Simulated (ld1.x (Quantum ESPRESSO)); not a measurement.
# Br: generating and testing a PAW potential

Do these settings give a usable potential? It is generated, then checked for transferability, scattering, ghosts and hardness.

The numbers are computed with ld1.x (Quantum ESPRESSO) 7.5 (PBEsol, scalar-relativistic, spin-unpolarised reference atom).

## Step 1: The atom and the settings

The settings as typed:

```
element                 : bromine (Br, Z = 35)
type                    : PAW
frozen core             : [Ne] 3s2
valence charge          : 23
reference configuration : 3p6 3d10 4s2 4p5
partial waves           : 4s (bound): rcut 1.30, rcutus 1.50 bohr; 4s channel at -0.95 Ry: rcut 1.30, rcutus 1.50 bohr; 3p (bound): rcut 0.95, rcutus 1.10 bohr; 4p (bound): rcut 0.95, rcutus 1.10 bohr; 3d (bound): rcut 0.75, rcutus 0.90 bohr; 3d channel at -3.4 Ry: rcut 0.75, rcutus 0.90 bohr
local potential         : all-electron potential smoothed inside 1.20 bohr (lloc = -1)
core correction         : not asked for
augmentation charge     : PSQ, inside the norm-conserving radii
```

The nodes and maxima of the atom's own shells, from an earlier all-electron run, set the scale for the radii.

All-electron outer shells of the reference configuration (PBEsol, scalar-relativistic, ld1.x):

```json
{"shell": "2p", "level (eV)": "-1527.86", "outermost node (bohr)": "–", "outermost maximum (bohr)": "0.13"}
{"shell": "3s", "level (eV)": "-237.63", "outermost node (bohr)": "0.23", "outermost maximum (bohr)": "0.48"}
{"shell": "3p", "level (eV)": "-173.26", "outermost node (bohr)": "0.21", "outermost maximum (bohr)": "0.48"}
{"shell": "3d", "level (eV)": "-66.71", "outermost node (bohr)": "–", "outermost maximum (bohr)": "0.43"}
{"shell": "4s", "level (eV)": "-20.13", "outermost node (bohr)": "0.67", "outermost maximum (bohr)": "1.41"}
{"shell": "4p", "level (eV)": "-7.85", "outermost node (bohr)": "0.70", "outermost maximum (bohr)": "1.66"}
```

## Step 2: The generation run

Contents of Br.in:

```
 &input
   title='Br', zed=35., rel=1, dft='PBESOL', iswitch=3,
   config='[Ar] 3d10 4s2 4p5',
   nld=3, rlderiv=1.65, eminld=-15.0, emaxld=5.0, deld=0.04
 /
 &inputp
   pseudotype=3, lpaw=.true., tm=.true., lloc=-1, rcloc=1.20,
   nlcc=.false.,
   which_augfun='PSQ', rmatch_augfun_nc=.true.,
   file_pseudopw='Br.UPF', file_wfcaegen='ae.wfc', file_wfcncgen='nc.wfc', file_beta='beta', file_chi='chi', file_wfcusgen='us.wfc'
 /
6
4S  1  0   2.00   0.00  1.30  1.50  0.0
4S  1  0   0.00  -0.95  1.30  1.50  0.0
3P  2  1   6.00   0.00  0.95  1.10  0.0
4P  3  1   5.00   0.00  0.95  1.10  0.0
3D  3  2  10.00   0.00  0.75  0.90  0.0
3D  3  2   0.00  -3.40  0.75  0.90  0.0
 &test
   configts(1)='3p6 3d10 4s2 4p5'
 /
```

Started as:

```console
ld1.x < Br.in > Br.out
```

The output, Br.out (without the banner and most projector matrices):

```text
     Program LD1 v.7.5
     --------------------------- All-electron run ----------------------------

     Br
     scalar relativistic calculation

     atomic number is 35.00
     dft =PBESOL   lsd =0 sic =0 latt =0  beta=0.20 tr2=1.0E-14
     Exchange-correlation= PBESOL
                           (   1   4  10   8   0   0   0)
     mesh =1213 r(mesh) =  98.95369 a.u. xmin = -7.00 dx = 0.01250
     1 Ry =  13.60569312 eV, c = 137.03599908

     n l     nl                  e(Ry)          e(Ha)          e(eV)
     1 0     1S 1( 2.00)      -978.1205      -489.0602    -13308.0068
     2 0     2S 1( 2.00)      -127.2866       -63.6433     -1731.8218
     2 1     2P 1( 6.00)      -112.2954       -56.1477     -1527.8567
     3 0     3S 1( 2.00)       -17.4656        -8.7328      -237.6322
     3 1     3P 1( 6.00)       -12.7341        -6.3670      -173.2562
     3 2     3D 1(10.00)        -4.9033        -2.4516       -66.7125
     4 0     4S 1( 2.00)        -1.4798        -0.7399       -20.1335
     4 1     4P 1( 5.00)        -0.5773        -0.2887        -7.8550

     final scf error:  7.4E-15 reached in  39 iterations

     Etot =   -5209.380599 Ry,   -2604.690299 Ha,  -70877.233786 eV

     Ekin =    5321.606074 Ry,    2660.803037 Ha,   72404.139158 eV
     Encl =  -12565.313761 Ry,   -6282.656881 Ha, -170959.803030 eV
     Eh   =    2215.008365 Ry,    1107.504183 Ha,   30136.724081 eV
     Exc  =    -180.681276 Ry,     -90.340638 Ha,   -2458.293996 eV

     normalization and overlap integrals

     s(1S/1S) =  1.000000  <r> =   0.0428  <r2> =    0.0025  r(max) =   0.0279
     s(2S/2S) =  1.000000  <r> =   0.1897  <r2> =    0.0424  r(max) =   0.1584
     s(2P/2P) =  1.000000  <r> =   0.1655  <r2> =    0.0335  r(max) =   0.1280
     s(3S/3S) =  1.000000  <r> =   0.5519  <r2> =    0.3504  r(max) =   0.4817
     s(3P/3P) =  1.000000  <r> =   0.5645  <r2> =    0.3734  r(max) =   0.4817
     s(3D/3D) =  1.000000  <r> =   0.5906  <r2> =    0.4330  r(max) =   0.4305
     s(4S/4S) =  1.000000  <r> =   1.6743  <r2> =    3.2196  r(max) =   1.4115
     s(4P/4P) =  1.000000  <r> =   2.1020  <r2> =    5.2139  r(max) =   1.6606

     ------------------------ End of All-electron run ------------------------

     --------------------- Generating PAW atomic setup --------------------

      Generating local potential from pseudized AE potential:
      Matching radius rcloc =   1.2000

      Local pseudo, rcloc= 1.215 Estimated cut-off energy=    16.60 Ry

      Computing core charge for PAW:

       r > 0.25 : true rho core
       r < 0.25 : rho core = a sin(br)/r    a= 146.47  b=  10.43

      Integrated core pseudo-charge :   6.79
      Wfc-us  4S rcutus= 1.484  Estimated cut-off energy=    20.53 Ry
      Wfc-us  4S rcutus= 1.484  Estimated cut-off energy=    21.35 Ry
      Wfc-us  3P rcutus= 1.099  Estimated cut-off energy=    72.16 Ry
      Wfc-us  4P rcutus= 1.099  Estimated cut-off energy=    55.34 Ry
      Wfc-us  3D rcutus= 0.900  Estimated cut-off energy=   145.54 Ry
      Wfc-us  3D rcutus= 0.900  Estimated cut-off energy=   162.12 Ry

     Required augmentation: PSQ   radius:    1.500000

     Q pseudized with Bessel functions
     Expected ecutrho=     747.6699 due to l1=  2   l2=  2

     Estimated PAW energy = -792.871629 Ryd

     The PAW screened D coefficients
     2.97077     2.37170     0.00000     0.00000     0.00000     0.00000
     2.37170     1.89379     0.00000     0.00000     0.00000     0.00000
     0.00000     0.00000   -11.42219    -1.61091     0.00000     0.00000
     0.00000     0.00000    -1.61091     0.16464     0.00000     0.00000
     0.00000     0.00000     0.00000     0.00000    -9.58797    -5.17241
     0.00000     0.00000     0.00000     0.00000    -5.17241    -2.78846

     The PAW descreened D coefficients (US)
     1.68004     1.27962     0.00000     0.00000     0.00000     0.00000
     1.27962     0.97370     0.00000     0.00000     0.00000     0.00000
     0.00000     0.00000    -0.00448     2.04280     0.00000     0.00000
     0.00000     0.00000     2.04280     1.12112     0.00000     0.00000
     0.00000     0.00000     0.00000     0.00000     0.15847     0.57683
     0.00000     0.00000     0.00000     0.00000     0.57683     0.57994

     ------------------- End of pseudopotential generation -------------------

     [... the all-electron block is printed once more ...]


     Computing logarithmic derivative in   1.65024
     Computing logarithmic derivative in   1.65024
     Computing the partial wave expansion
     R is outside the sphere for l=    0 j= 0.00
     R is outside the sphere for l=    0 j= 0.00
     R is outside the sphere for l=    1 j= 0.00
     R is outside the sphere for l=    1 j= 0.00
     R is outside the sphere for l=    2 j= 0.00
     R is outside the sphere for l=    2 j= 0.00

     ---------------------- Testing the pseudopotential ----------------------

     Br
     scalar relativistic calculation

     atomic number is 35.00   valence charge is 23.00
     dft = SLA  PW   PSX  PSC   lsd =0 sic =0 latt =0  beta=0.20 tr2=1.0E-14
     mesh =1213 r(mesh) =  98.95369 xmin = -7.00 dx = 0.01250

     n l     nl             e AE (Ry)        e PS (Ry)    De AE-PS (Ry)
     2 1     3P   1( 6.00)      -12.73409      -12.73373       -0.00036
     3 2     3D   1(10.00)       -4.90328       -4.90294       -0.00034
     1 0     4S   1( 2.00)       -1.47978       -1.47975       -0.00003
     3 1     4P   1( 5.00)       -0.57733       -0.57730       -0.00004

     eps = 6.1E-16  iter = 12

     Etot =   -5209.380599 Ry,   -2604.690299 Ha,  -70877.233786 eV
     Etotps =  -792.871539 Ry,    -396.435769 Ha,  -10787.566845 eV

     Ekin =     792.436441 Ry,     396.218221 Ha,   10781.647042 eV
     Encl =   -1964.460480 Ry,    -982.230240 Ha,  -26727.846439 eV
     Ehrt =     559.834554 Ry,     279.917277 Ha,    7616.937140 eV
     Ecxc =    -180.682055 Ry,     -90.341027 Ha,   -2458.304588 eV

     ---------------------- End of pseudopotential test ----------------------
```

It took 1.8 s on 1 thread of Neoverse-V2, shared host. (Generation and the later configuration tests together.)

Partial waves on a coarse radial grid (AE all-electron, PS pseudo):

```
r (bohr)    3p AE   3p PS   3d AE   3d PS
   0.075  -0.7167  0.0372  0.1320  0.0080
   0.150  -0.5501  0.1428  0.5095  0.0600
   0.225   0.1849  0.2999  0.8887  0.1818
   0.300   0.8575  0.4841  1.1468  0.3703
   0.375   1.2681  0.6671  1.2720  0.5942
   0.450   1.4315  0.8225  1.2931  0.8059
   0.525   1.4235  0.9297  1.2459  0.9600
   0.600   1.3162  0.9771  1.1595  1.0292
   0.675   1.1623  0.9639  1.0542  1.0137
   0.750   0.9946  0.8983  0.9427  0.9370
   0.825   0.8323  0.7963  0.8329  0.8332
   0.900   0.6851  0.6764  0.7294  0.7294
   0.975   0.5570  0.5562  0.6344  0.6344
   1.050   0.4485  0.4485  0.5490  0.5490
   1.125   0.3584  0.3584  0.4732  0.4732
   1.200   0.2847  0.2847  0.4066  0.4066
   1.275   0.2251  0.2251  0.3486  0.3486
   1.350   0.1773  0.1773  0.2982  0.2982
   1.425   0.1391  0.1391  0.2546  0.2546
   1.500   0.1088  0.1088  0.2171  0.2171
   1.575   0.0849  0.0849  0.1849  0.1849
   1.650   0.0661  0.0661  0.1573  0.1573
   1.725   0.0514  0.0514  0.1336  0.1336
   1.800   0.0399  0.0399  0.1135  0.1135
   1.875   0.0309  0.0309  0.0963  0.0963
   1.950   0.0239  0.0239  0.0816  0.0816
```

## Step 3: Transferability test

Contents of Br.test.in:

```
 &input
   title='Br', zed=35., rel=1, dft='PBESOL', iswitch=2,
   config='[Ar] 3d10 4s2 4p5'
 /
 &test
   file_pseudo='Br.UPF', nconf=8,
   configts(1)='3p6 3d10 4s2 4p5',
   configts(2)='3p6 3d10 4s2 4p4',
   configts(3)='3p6 3d10 4s2 4p3',
   configts(4)='3p6 3d10 4s2 4p2',
   configts(5)='3p6 3d10 4s1 4p6',
   configts(6)='3p6 3d9 4s2 4p5',
   configts(7)='3p5 3d10 4s2 4p5',
   configts(8)='3p6 3d10 4s2 4p1'
 /
```

Started as:

```console
ld1.x < Br.test.in > Br.test.out
```

Br.test.out, the pseudopotential blocks, each with the warnings that came before it:

```text
     ---------------------- Testing the pseudopotential ----------------------

     Br
     scalar relativistic calculation

     atomic number is 35.00   valence charge is 23.00
     dft =SLA  PW   PSX  PSC   lsd =0 sic =0 latt =0  beta=0.20 tr2=1.0E-14
     mesh =1213 r(mesh) =  98.95369 xmin = -7.00 dx = 0.01250

     n l     nl             e AE (Ry)        e PS (Ry)    De AE-PS (Ry)
     2 1     3P   1( 6.00)      -12.73409      -12.73373       -0.00036
     3 2     3D   1(10.00)       -4.90328       -4.90294       -0.00034
     1 0     4S   1( 2.00)       -1.47978       -1.47975       -0.00003
     3 1     4P   1( 5.00)       -0.57733       -0.57730       -0.00004

     eps = 6.8E-16  iter = 12

     Etot =   -5209.380599 Ry,   -2604.690299 Ha,  -70877.233786 eV
     Etotps =  -792.871539 Ry,    -396.435769 Ha,  -10787.566844 eV

     Ekin =     792.436441 Ry,     396.218221 Ha,   10781.647042 eV
     Encl =   -1964.460480 Ry,    -982.230240 Ha,  -26727.846438 eV
     Ehrt =     559.834554 Ry,     279.917277 Ha,    7616.937139 eV
     Ecxc =    -180.682055 Ry,     -90.341027 Ha,   -2458.304588 eV

     ---------------------- End of pseudopotential test ----------------------

     Warning: n=2, l=1 expected 0 nodes, found 1
     ---------------------- Testing the pseudopotential ----------------------

     Br
     [...]
     n l     nl             e AE (Ry)        e PS (Ry)    De AE-PS (Ry)
     2 1     3P   1( 6.00)      -13.55852      -13.55841       -0.00010
     3 2     3D   1(10.00)       -5.72650       -5.72641       -0.00009
     1 0     4S   1( 2.00)       -2.23456       -2.23458        0.00002
     3 1     4P   1( 4.00)       -1.28438       -1.28436       -0.00002

     eps = 3.2E-15  iter =  8

     Etot =   -5208.457936 Ry,   -2604.228968 Ha,  -70864.680322 eV
     Etotps =  -791.948742 Ry,    -395.974371 Ha,  -10775.011548 eV
     dEtot_ae =       0.922663 Ry
     dEtot_ps =       0.922797 Ry,   Delta E=      -0.000135 Ry

     [...]
     ---------------------- End of pseudopotential test ----------------------

     ---------------------- Testing the pseudopotential ----------------------

     Br
     [...]
     n l     nl             e AE (Ry)        e PS (Ry)    De AE-PS (Ry)
     2 1     3P   1( 6.00)      -14.50693      -14.50708        0.00016
     3 2     3D   1(10.00)       -6.67260       -6.67276        0.00016
     1 0     4S   1( 2.00)       -3.07656       -3.07668        0.00011
     3 1     4P   1( 3.00)       -2.07585       -2.07585       -0.00000

     eps = 5.1E-15  iter =  9

     Etot =   -5206.784285 Ry,   -2603.392143 Ha,  -70841.909142 eV
     Etotps =  -790.274811 Ry,    -395.137406 Ha,  -10752.236568 eV
     dEtot_ae =       2.596313 Ry
     dEtot_ps =       2.596727 Ry,   Delta E=      -0.000414 Ry

     [...]
     ---------------------- End of pseudopotential test ----------------------

     ---------------------- Testing the pseudopotential ----------------------

     Br
     [...]
     n l     nl             e AE (Ry)        e PS (Ry)    De AE-PS (Ry)
     2 1     3P   1( 6.00)      -15.55970      -15.55986        0.00015
     3 2     3D   1(10.00)       -7.72184       -7.72200        0.00015
     1 0     4S   1( 2.00)       -3.98665       -3.98688        0.00022
     3 1     4P   1( 2.00)       -2.93419       -2.93413       -0.00007

     eps = 4.3E-15  iter = 12

     Etot =   -5204.284670 Ry,   -2602.142335 Ha,  -70807.900139 eV
     Etotps =  -787.774795 Ry,    -393.887398 Ha,  -10718.222112 eV
     dEtot_ae =       5.095929 Ry
     dEtot_ps =       5.096744 Ry,   Delta E=      -0.000815 Ry

     [...]
     ---------------------- End of pseudopotential test ----------------------

     ---------------------- Testing the pseudopotential ----------------------

     Br
     [...]
     n l     nl             e AE (Ry)        e PS (Ry)    De AE-PS (Ry)
     2 1     3P   1( 6.00)      -12.84972      -12.84978        0.00006
     3 2     3D   1(10.00)       -5.01674       -5.01679        0.00005
     1 0     4S   1( 1.00)       -1.53804       -1.53803       -0.00002
     3 1     4P   1( 6.00)       -0.62129       -0.62127       -0.00002

     eps = 4.8E-15  iter = 13

     Etot =   -5208.470972 Ry,   -2604.235486 Ha,  -70864.857684 eV
     Etotps =  -791.961854 Ry,    -395.980927 Ha,  -10775.189955 eV
     dEtot_ae =       0.909627 Ry
     dEtot_ps =       0.909685 Ry,   Delta E=      -0.000058 Ry

     [...]
     ---------------------- End of pseudopotential test ----------------------

     Warning: n=3, l=2 expected 0 nodes, found 1
     ---------------------- Testing the pseudopotential ----------------------

     Br
     [...]
     n l     nl             e AE (Ry)        e PS (Ry)    De AE-PS (Ry)
     2 1     3P   1( 6.00)      -14.51480      -14.52085        0.00606  !
     3 2     3D   1( 9.00)       -6.67121       -6.67914        0.00793  !
     1 0     4S   1( 2.00)       -2.43411       -2.43817        0.00406
     3 1     4P   1( 5.00)       -1.41903       -1.41872       -0.00031

     eps = 5.9E-15  iter = 14

     Etot =   -5203.615399 Ry,   -2601.807700 Ha,  -70798.794254 eV
     Etotps =  -787.100160 Ry,    -393.550080 Ha,  -10709.043236 eV
     dEtot_ae =       5.765199 Ry
     dEtot_ps =       5.771379 Ry,   Delta E=      -0.006179 Ry

     [...]
     ---------------------- End of pseudopotential test ----------------------

     ---------------------- Testing the pseudopotential ----------------------

     Br
     [...]
     n l     nl             e AE (Ry)        e PS (Ry)    De AE-PS (Ry)
     2 1     3P   1( 5.00)      -14.54094      -14.54590        0.00495
     3 2     3D   1(10.00)       -6.67780       -6.68345        0.00565  !
     1 0     4S   1( 2.00)       -2.43720       -2.44142        0.00422
     3 1     4P   1( 5.00)       -1.42044       -1.42009       -0.00035

     eps = 1.6E-15  iter = 10

     Etot =   -5195.766584 Ry,   -2597.883292 Ha,  -70692.005680 eV
     Etotps =  -779.248053 Ry,    -389.624026 Ha,  -10602.209873 eV
     dEtot_ae =      13.614015 Ry
     dEtot_ps =      13.623486 Ry,   Delta E=      -0.009471 Ry

     [...]
     ---------------------- End of pseudopotential test ----------------------

     ---------------------- Testing the pseudopotential ----------------------

     Br
     [...]
     n l     nl             e AE (Ry)        e PS (Ry)    De AE-PS (Ry)
     2 1     3P   1( 6.00)      -16.70441      -16.70385       -0.00056
     3 2     3D   1(10.00)       -8.86169       -8.86115       -0.00054
     1 0     4S   1( 2.00)       -4.95126       -4.95154        0.00028
     3 1     4P   1( 1.00)       -3.84632       -3.84594       -0.00038

     eps = 6.2E-16  iter = 10

     Etot =   -5200.898930 Ry,   -2600.449465 Ha,  -70761.834802 eV
     Etotps =  -784.388692 Ry,    -392.194346 Ha,  -10672.151828 eV
     dEtot_ae =       8.481669 Ry
     dEtot_ps =       8.482847 Ry,   Delta E=      -0.001178 Ry

     [...]
     ---------------------- End of pseudopotential test ----------------------
```

Excitation and ionisation energies from 3p6 3d10 4s2 4p5, with the error of the potential. A star marks tests that logged a warning.

| valence configuration | charge | ΔE all-electron (eV) | error AE − PS (meV) |
| --- | --- | --- | --- |
| 3p6 3d10 4s2 4p4 * | +1 | 12.553 | -1.8 |
| 3p6 3d10 4s2 4p3 | +2 | 35.325 | -5.6 |
| 3p6 3d10 4s2 4p2 | +3 | 69.334 | -11 |
| 3p6 3d10 4s1 4p6 | 0 | 12.376 | -0.8 |
| 3p6 3d9 4s2 4p5 * | +1 | 78.440 | -84 |
| 3p5 3d10 4s2 4p5 | +1 | 185.228 | -129 |
| 3p6 3d10 4s2 4p1 | +4 | 115.399 | -16 |

## Step 4: Logarithmic derivatives

Taken from the files of the generation run. The phase is arctan(r·u′/u) with u = r·R, unwrapped, with energies in Ry. A pole is an energy at which the radial function vanishes at the test radius. The pseudo phase is shifted by a multiple of π to meet the all-electron one at the reference energy. Levels narrower than the energy grid can be missing from the poles. The last column is the largest difference on the grid between −1 and +1 Ry.

| channel | radius (bohr) | reference (Ry) | poles AE | poles PS | window around the reference with phases within 0.05 rad (Ry) | largest difference near zero (rad) |
| --- | --- | --- | --- | --- | --- | --- |
| s | 1.65 | -1.48 | 2.98 | 2.87, 4.23 | below 3.8 | 0.001 |
| p | 1.65 | -0.58 | -12.70 | -12.70 | the whole range | 0.001 |
| d | 1.65 | -4.90 | -4.79 | -4.79 | the whole range | 0.000 |

Phases (rad) along the scan:

```
E (Ry)    p AE    p PS    s AE    s PS
-15.00   1.399   1.399   1.399   1.397
-14.04   1.389   1.389   1.391   1.389
-13.08   1.355   1.355   1.382   1.381
-12.12  -1.742  -1.742   1.371   1.371
-11.16  -1.762  -1.762   1.360   1.359
-10.20  -1.776  -1.776   1.346   1.345
 -9.24  -1.791  -1.790   1.329   1.328
 -8.28  -1.807  -1.807   1.307   1.306
 -7.32  -1.828  -1.827   1.279   1.278
 -6.36  -1.854  -1.853   1.240   1.239
 -5.40  -1.888  -1.888   1.182   1.182
 -4.44  -1.937  -1.936   1.088   1.088
 -3.48  -2.011  -2.011   0.905   0.905
 -2.52  -2.141  -2.141   0.458   0.458
 -1.56  -2.412  -2.411  -0.481  -0.481
 -0.60  -3.063  -3.063  -1.098  -1.098
  0.36  -3.917  -3.916  -1.340  -1.340
  1.32  -4.327  -4.326  -1.459  -1.460
  2.28  -4.508  -4.506  -1.532  -1.534
  3.24  -4.607  -4.605  -1.584  -1.594
  4.20  -4.671  -4.669  -1.626  -4.704
```

## Step 5: Cutoff and ghost test in a Bessel basis

A separate test, outside the generator: the pseudo-atom's Hamiltonian at the reference potential is diagonalised in spherical Bessel functions j_l(qr) that vanish at 20 bohr, with q² up to the cutoff.

All-electron valence levels (Ry): 4s -1.4798, 3p -12.7341, 4p -0.5773, 3d -4.9033. The lowest levels of each channel (Ry) by cutoff; the last column sums, over occupied levels, occupation times the distance from the level at 400 Ry. A positive value at high cutoff is not a bound level.

```
cutoff (Ry)     s #1      p #1     p #2     d #1    f #1  Σ f·Δε (mRy)
          8  -1.4587   -1.3835   0.0176   0.0706  0.1180      120859.3
         25  -1.4793   -9.3134  -0.4487  -0.1399  0.1180       68802.1
         50  -1.4797  -12.6601  -0.5764  -2.7428  0.1180       22053.8
        100  -1.4798  -12.7332  -0.5774  -4.8322  0.1180         716.9
        180  -1.4798  -12.7340  -0.5774  -4.9016  0.1180          17.1
        200  -1.4798  -12.7341  -0.5774  -4.9026  0.1180           7.3
        400  -1.4798  -12.7341  -0.5774  -4.9033  0.1180           0.0
```

The sum stays within 10 mRy from 200 Ry and within 1 mRy only somewhere over 300 Ry. The sum leaves out empty levels, which can need more. Ghost test: no level below the all-electron spectrum of its channel (s, p, d, f tested).

## Step 6: Outcome

```
                                                quantity                           value
               cutoffs for 10 and 1 mRy, occupied levels          200 Ry and over 300 Ry
                                            bound ghosts                      none found
                            largest test error (AE − PS)  -129 meV, for 3p5 3d10 4s2 4p5
largest phase difference near zero energy, channels read                       0.001 rad
         lowest eigenvalue of the overlap (Bessel basis)                       0.377 (s)
               density cutoff estimated by the generator                          748 Ry
```

The worst unpolarised test, 3p5 3d10 4s2 4p5, is off by 129 meV on 185.2 eV; by total energies transferability rates as fair for so large an energy. That test lies far up in energy; among those under 40 eV, nearer to bonding, the largest error is 5.6 meV. By its cutoff, 200 Ry for the looser tolerance, it is very hard. The tighter tolerance needs over 300 Ry, and converged work needs a cutoff nearer that. The slowest occupied level is 3d: taken alone it needs 200 Ry to come within 1 mRy, against 100 Ry for 3p. The Bessel-basis test finds no level below the valence levels. Near zero energy the phases of the channels with partial waves agree within 0.001 rad.
